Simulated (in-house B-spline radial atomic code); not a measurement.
**Cn⁸⁹⁺: excited configurations**

Aim: the energies of several excited configurations of Cn⁸⁹⁺ above a reference configuration, each from its own self-consistent run.

Program: in-house B-spline radial atomic code version 1. Level of theory: Dirac-Hartree-Fock, average of configuration, Fermi nucleus, basis-set limit. These are calculated values, not measurements, unless marked.

### Step 1. The atom as given

```
element       : copernicium (Z = 112)
charge        : +89
electrons     : 23
configuration : [Ar] 3d5
Hamiltonian   : Dirac-Coulomb
nucleus       : Fermi, rms radius 6.072 fm
```

The outer shells:

[Ar] 3d5
```
[Ar] core
3d [↑ ][↑ ][↑ ][↑ ][↑ ]
```

The boxes draw the filling by Hund's rule, which heavy ions in jj coupling don't follow; these runs average over all states of the configuration.

The configuration is taken from the isoelectronic series, and need not be the lowest at this charge.

Settings of the run:

```ini
Z = 112
electrons = 23.0
configuration = [Ar] 3d5
hamiltonian = dirac
method = hf
spin_polarised = False
nucleus = fermi
rms_radius = 6.071585889341805
mass_number = 285
atomic_mass = 285.177227
speed_of_light = 137.035999084
```

This reference run was done before. Its total energy is -37319.696352 hartree, and its levels are (the highest eight at most):

```
orbital  occupation  energy (eV)  <r> (bohr)
  2s1/2           2     -47182.6     0.04008
  2p1/2           2     -46181.1     0.03111
  2p3/2           4     -35221.9     0.04425
  3s1/2           2     -17791.8      0.1034
  3p1/2           2     -17351.4     0.09535
  3p3/2           4     -14473.7      0.1163
  3d3/2           2     -13913.4     0.09852
  3d5/2           3     -13403.5      0.1042
```

### Step 2. Run with [Ne] 3s2 3p5 3d5 6p1

Changes to the settings of step 1:

```diff
@@ -2,3 +2,3 @@
 electrons = 23.0
-configuration = [Ar] 3d5
+configuration = [Ne] 3s2 3p5 3d5 6p1
 hamiltonian = dirac
```

From the run's result record (rounded, not every field):

```text
status: converged
iterations: 7
energy [hartree]: {"total": -36878.6142079, "kinetic": 55993.9264371, "nuclear": -96058.2303357, "coulomb": 3528.89616963, "exact_exchange": -343.206479011}
breit [hartree]: {"gaunt": 74.3721, "retardation": -6.792709, "frequency_dependence": -2.347904}
qed [hartree]: {"uehling": -30.51237, "wichmann_kroll": 1.92736}
recoil [hartree]: 0.03999045
orbitals [hartree, bohr; first row names the columns]:
  - ["name", "occ", "eps", "<r>"]
  - ["1s1/2", 2.0, -7378.3875, 0.0098191]
  - ["2s1/2", 2.0, -1741.8192, 0.040057]
  - ["2p1/2", 2.0, -1705.317, 0.03111]
  - ["2p3/2", 4.0, -1301.9831, 0.04425]
  - ["3s1/2", 2.0, -658.85574, 0.1032]
  - ["3p1/2", 1.6667, -643.40331, 0.095068]
  - ["3p3/2", 3.3333, -537.10614, 0.11586]
  - ["3d3/2", 2.0, -516.83523, 0.09814]
  - ["3d5/2", 3.0, -497.9647, 0.10381]
  - ["6p1/2", 0.33333, -133.12107, 0.49489]
  - ["6p3/2", 0.66667, -122.40322, 0.5394]
sum_r [bohr^k]: {"-1": 858.5399, "1": 2.12227, "2": 0.4805314}
energy_minus_base [hartree]: 441.082144
```

Run time: 0.39 s. Hardware: 1 thread, shared host.

energy_minus_base is the energy less that of the reference run.

Radial density 4πr²n(r) and radial functions P(r) = rR(r):

```
r (bohr)      4πr²n    3p3/2   3d5/2    6p3/2
 0.00105      76.29   0.0280  0.0002   0.0098
 0.00156      109.1   0.0559  0.0005   0.0195
 0.00232      146.9   0.1104  0.0017   0.0385
 0.00344      181.5   0.2124  0.0049   0.0740
 0.00510      200.0   0.3956  0.0145   0.1374
 0.00756      192.0   0.7019  0.0414   0.2422
  0.0112      168.1   1.1550  0.1133   0.3935
  0.0166      166.8   1.6886  0.2915   0.5597
  0.0247      201.5   2.0127  0.6920   0.6213
  0.0366      197.9   1.5426  1.4292   0.3601
  0.0543      137.6  -0.1804  2.4489  -0.3137
  0.0805      133.2  -2.4356  3.1872  -0.8026
   0.119      106.4  -3.1696  2.7920  -0.0182
   0.177      24.83  -1.7399  1.3538   0.9991
   0.263      1.564  -0.3471  0.2734  -0.6318
   0.390     0.2138  -0.0173  0.0152  -0.5189
   0.578      3.190  -0.0001  0.0001   1.7926
   0.858     0.2366   0.0000  0.0000   0.5468
    1.27  0.0001236   0.0000  0.0000   0.0131
    1.89  1.091e-09   0.0000  0.0000   0.0000
```

Clear maxima of the radial density (full grid of the record): 0.0051, 0.030, 0.081, 0.58 bohr.

### Step 3. Configuration [Ar] 3d4 5f1

Changes to the settings of step 2:

```diff
@@ -2,3 +2,3 @@
 electrons = 23.0
-configuration = [Ne] 3s2 3p5 3d5 6p1
+configuration = [Ar] 3d4 5f1
 hamiltonian = dirac
```

Results of the run:

```text
status: converged
iterations: 7
energy [hartree]: {"total": -36986.2178917, "kinetic": 56238.8597849, "nuclear": -96433.0772781, "coulomb": 3557.44066128, "exact_exchange": -349.441059689}
breit [hartree]: {"gaunt": 75.03444, "retardation": -6.85802, "frequency_dependence": -2.404928}
qed [hartree]: {"uehling": -30.56782, "wichmann_kroll": 1.931804}
recoil [hartree]: 0.04001825
orbitals [hartree, bohr; first row names the columns]:
  - ["name", "occ", "eps", "<r>"]
  - ["1s1/2", 2.0, -7375.8527, 0.0098202]
  - ["2s1/2", 2.0, -1740.8271, 0.040064]
  - ["2p1/2", 2.0, -1704.1603, 0.031097]
  - ["2p3/2", 4.0, -1301.1114, 0.044216]
  - ["3s1/2", 2.0, -658.42023, 0.10319]
  - ["3p1/2", 2.0, -642.42268, 0.095087]
  - ["3p3/2", 4.0, -536.01731, 0.11591]
  - ["3d3/2", 1.6, -516.31297, 0.098107]
  - ["3d5/2", 2.4, -497.3962, 0.10379]
  - ["5f5/2", 0.42857, -167.30918, 0.33476]
  - ["5f7/2", 0.57143, -165.86831, 0.33873]
sum_r [bohr^k]: {"-1": 861.8879, "1": 1.94209, "2": 0.3020848}
energy_minus_base [hartree]: 333.47846
```

Run time: 0.42 s. Hardware: 1 thread, shared host.

### Step 4. Run with [Ne] 3s2 3p5 3d5 5p1

Changes to the settings of step 3:

```diff
@@ -2,3 +2,3 @@
 electrons = 23.0
-configuration = [Ar] 3d4 5f1
+configuration = [Ne] 3s2 3p5 3d5 5p1
 hamiltonian = dirac
```

Results of the run:

```text
status: converged
iterations: 7
energy [hartree]: {"total": -36938.0893752, "kinetic": 56068.4277339, "nuclear": -96216.2214113, "coulomb": 3553.25850923, "exact_exchange": -343.554207075}
breit [hartree]: {"gaunt": 74.48952, "retardation": -6.811445, "frequency_dependence": -2.353706}
qed [hartree]: {"uehling": -30.51658, "wichmann_kroll": 1.927711}
recoil [hartree]: 0.04001428
orbitals [hartree, bohr; first row names the columns]:
  - ["name", "occ", "eps", "<r>"]
  - ["1s1/2", 2.0, -7377.043, 0.0098192]
  - ["2s1/2", 2.0, -1740.6406, 0.040059]
  - ["2p1/2", 2.0, -1704.1083, 0.031111]
  - ["2p3/2", 4.0, -1300.8275, 0.044253]
  - ["3s1/2", 2.0, -657.85715, 0.10321]
  - ["3p1/2", 1.6667, -642.39225, 0.095082]
  - ["3p3/2", 3.3333, -536.13854, 0.11588]
  - ["3d3/2", 2.0, -515.82333, 0.098165]
  - ["3d5/2", 3.0, -496.96536, 0.10384]
  - ["5p1/2", 0.33333, -198.2493, 0.32851]
  - ["5p3/2", 0.66667, -179.05344, 0.36517]
sum_r [bohr^k]: {"-1": 859.9506, "1": 1.950936, "2": 0.3118636}
energy_minus_base [hartree]: 381.606977
```

It took 0.36 s on 1 thread, shared host.

### Step 5. [Ne] 3s2 3p5 3d5 6g1

Changes to the settings of step 4:

```diff
@@ -2,3 +2,3 @@
 electrons = 23.0
-configuration = [Ne] 3s2 3p5 3d5 5p1
+configuration = [Ne] 3s2 3p5 3d5 6g1
 hamiltonian = dirac
```

Results of the run:

```text
status: converged
iterations: 7
energy [hartree]: {"total": -36866.2090409, "kinetic": 55962.8827298, "nuclear": -96014.8241406, "coulomb": 3528.65760054, "exact_exchange": -342.925230584}
breit [hartree]: {"gaunt": 74.23088, "retardation": -6.769875, "frequency_dependence": -2.340097}
qed [hartree]: {"uehling": -30.50692, "wichmann_kroll": 1.926908}
recoil [hartree]: 0.0400775
orbitals [hartree, bohr; first row names the columns]:
  - ["name", "occ", "eps", "<r>"]
  - ["1s1/2", 2.0, -7378.6901, 0.0098189]
  - ["2s1/2", 2.0, -1741.9118, 0.040054]
  - ["2p1/2", 2.0, -1705.4496, 0.031108]
  - ["2p3/2", 4.0, -1302.0472, 0.044247]
  - ["3s1/2", 2.0, -658.74443, 0.10318]
  - ["3p1/2", 1.6667, -643.30576, 0.095056]
  - ["3p3/2", 3.3333, -536.97194, 0.11584]
  - ["3d3/2", 2.0, -516.73831, 0.09812]
  - ["3d5/2", 3.0, -497.85553, 0.10379]
  - ["6g7/2", 0.44444, -113.8054, 0.48013]
  - ["6g9/2", 0.55556, -113.38221, 0.48268]
sum_r [bohr^k]: {"-1": 858.1523, "1": 2.079048, "2": 0.4321616}
energy_minus_base [hartree]: 453.487311
```

It took 0.46 s on 1 thread, shared host.

### Step 6. Configuration [Ar] 3d4 7f1

Changes to the settings of step 5:

```diff
@@ -2,3 +2,3 @@
 electrons = 23.0
-configuration = [Ne] 3s2 3p5 3d5 6g1
+configuration = [Ar] 3d4 7f1
 hamiltonian = dirac
```

Results of the run:

```text
status: converged
iterations: 7
energy [hartree]: {"total": -36904.2742305, "kinetic": 56155.5929179, "nuclear": -96228.8404017, "coulomb": 3518.0292239, "exact_exchange": -349.055970589}
breit [hartree]: {"gaunt": 75.00907, "retardation": -6.851538, "frequency_dependence": -2.405699}
qed [hartree]: {"uehling": -30.56853, "wichmann_kroll": 1.931848}
recoil [hartree]: 0.03989343
orbitals [hartree, bohr; first row names the columns]:
  - ["name", "occ", "eps", "<r>"]
  - ["1s1/2", 2.0, -7377.6831, 0.0098202]
  - ["2s1/2", 2.0, -1742.6647, 0.040064]
  - ["2p1/2", 2.0, -1705.9971, 0.031097]
  - ["2p3/2", 4.0, -1302.9472, 0.044216]
  - ["3s1/2", 2.0, -660.15571, 0.10317]
  - ["3p1/2", 2.0, -644.17401, 0.095067]
  - ["3p3/2", 4.0, -537.71098, 0.11587]
  - ["3d3/2", 1.6, -518.05225, 0.098075]
  - ["3d5/2", 2.4, -499.12273, 0.10375]
  - ["7f5/2", 0.42857, -84.845989, 0.72697]
  - ["7f7/2", 0.57143, -84.312374, 0.73225]
sum_r [bohr^k]: {"-1": 860.0644, "1": 2.334683, "2": 0.7757658}
energy_minus_base [hartree]: 415.422121
```

It took 0.45 s on 1 thread, shared host.

### Step 7. All configurations in order

| net move | configuration | energy above the reference (eV) | largest <r> (bohr) |
| --- | --- | --- | --- |
| 3d → 5f | [Ar] 3d4 5f1 | 9074.41 | 0.339 |
| 3p → 5p | [Ne] 3s2 3p5 3d5 5p1 | 10384.1 | 0.365 |
| 3d → 7f | [Ar] 3d4 7f1 | 11304.2 | 0.732 |
| 3p → 6p | [Ne] 3s2 3p5 3d5 6p1 | 12002.5 | 0.539 |
| 3p → 6g | [Ne] 3s2 3p5 3d5 6g1 | 12340.0 | 0.483 |

Quantum defects of the promoted electron, δ = n − ζ/√(−2ε) with ζ = 90 and ε its orbital energy in hartree:

| promotion | δ |
| --- | --- |
| 3d → 5f | 0.068 |
| 3p → 5p | 0.327 |
| 3d → 7f | 0.079 |
| 3p → 6p | 0.330 |
| 3p → 6g | 0.028 |

What this shows: The lowest of them is 3d → 5f at 9074.41 eV and the highest 3p → 6g at 12340.0 eV. Of those tabulated, the defect is largest for 6p (0.33) and least for 6g (0.03); at this charge much of the defect is relativistic. Two partly filled shells share a symmetry and can mix in the average, which may lower the energy, for: 3p → 5p; 3p → 6p. These are averages over configurations, without correlation, not spectroscopic levels.
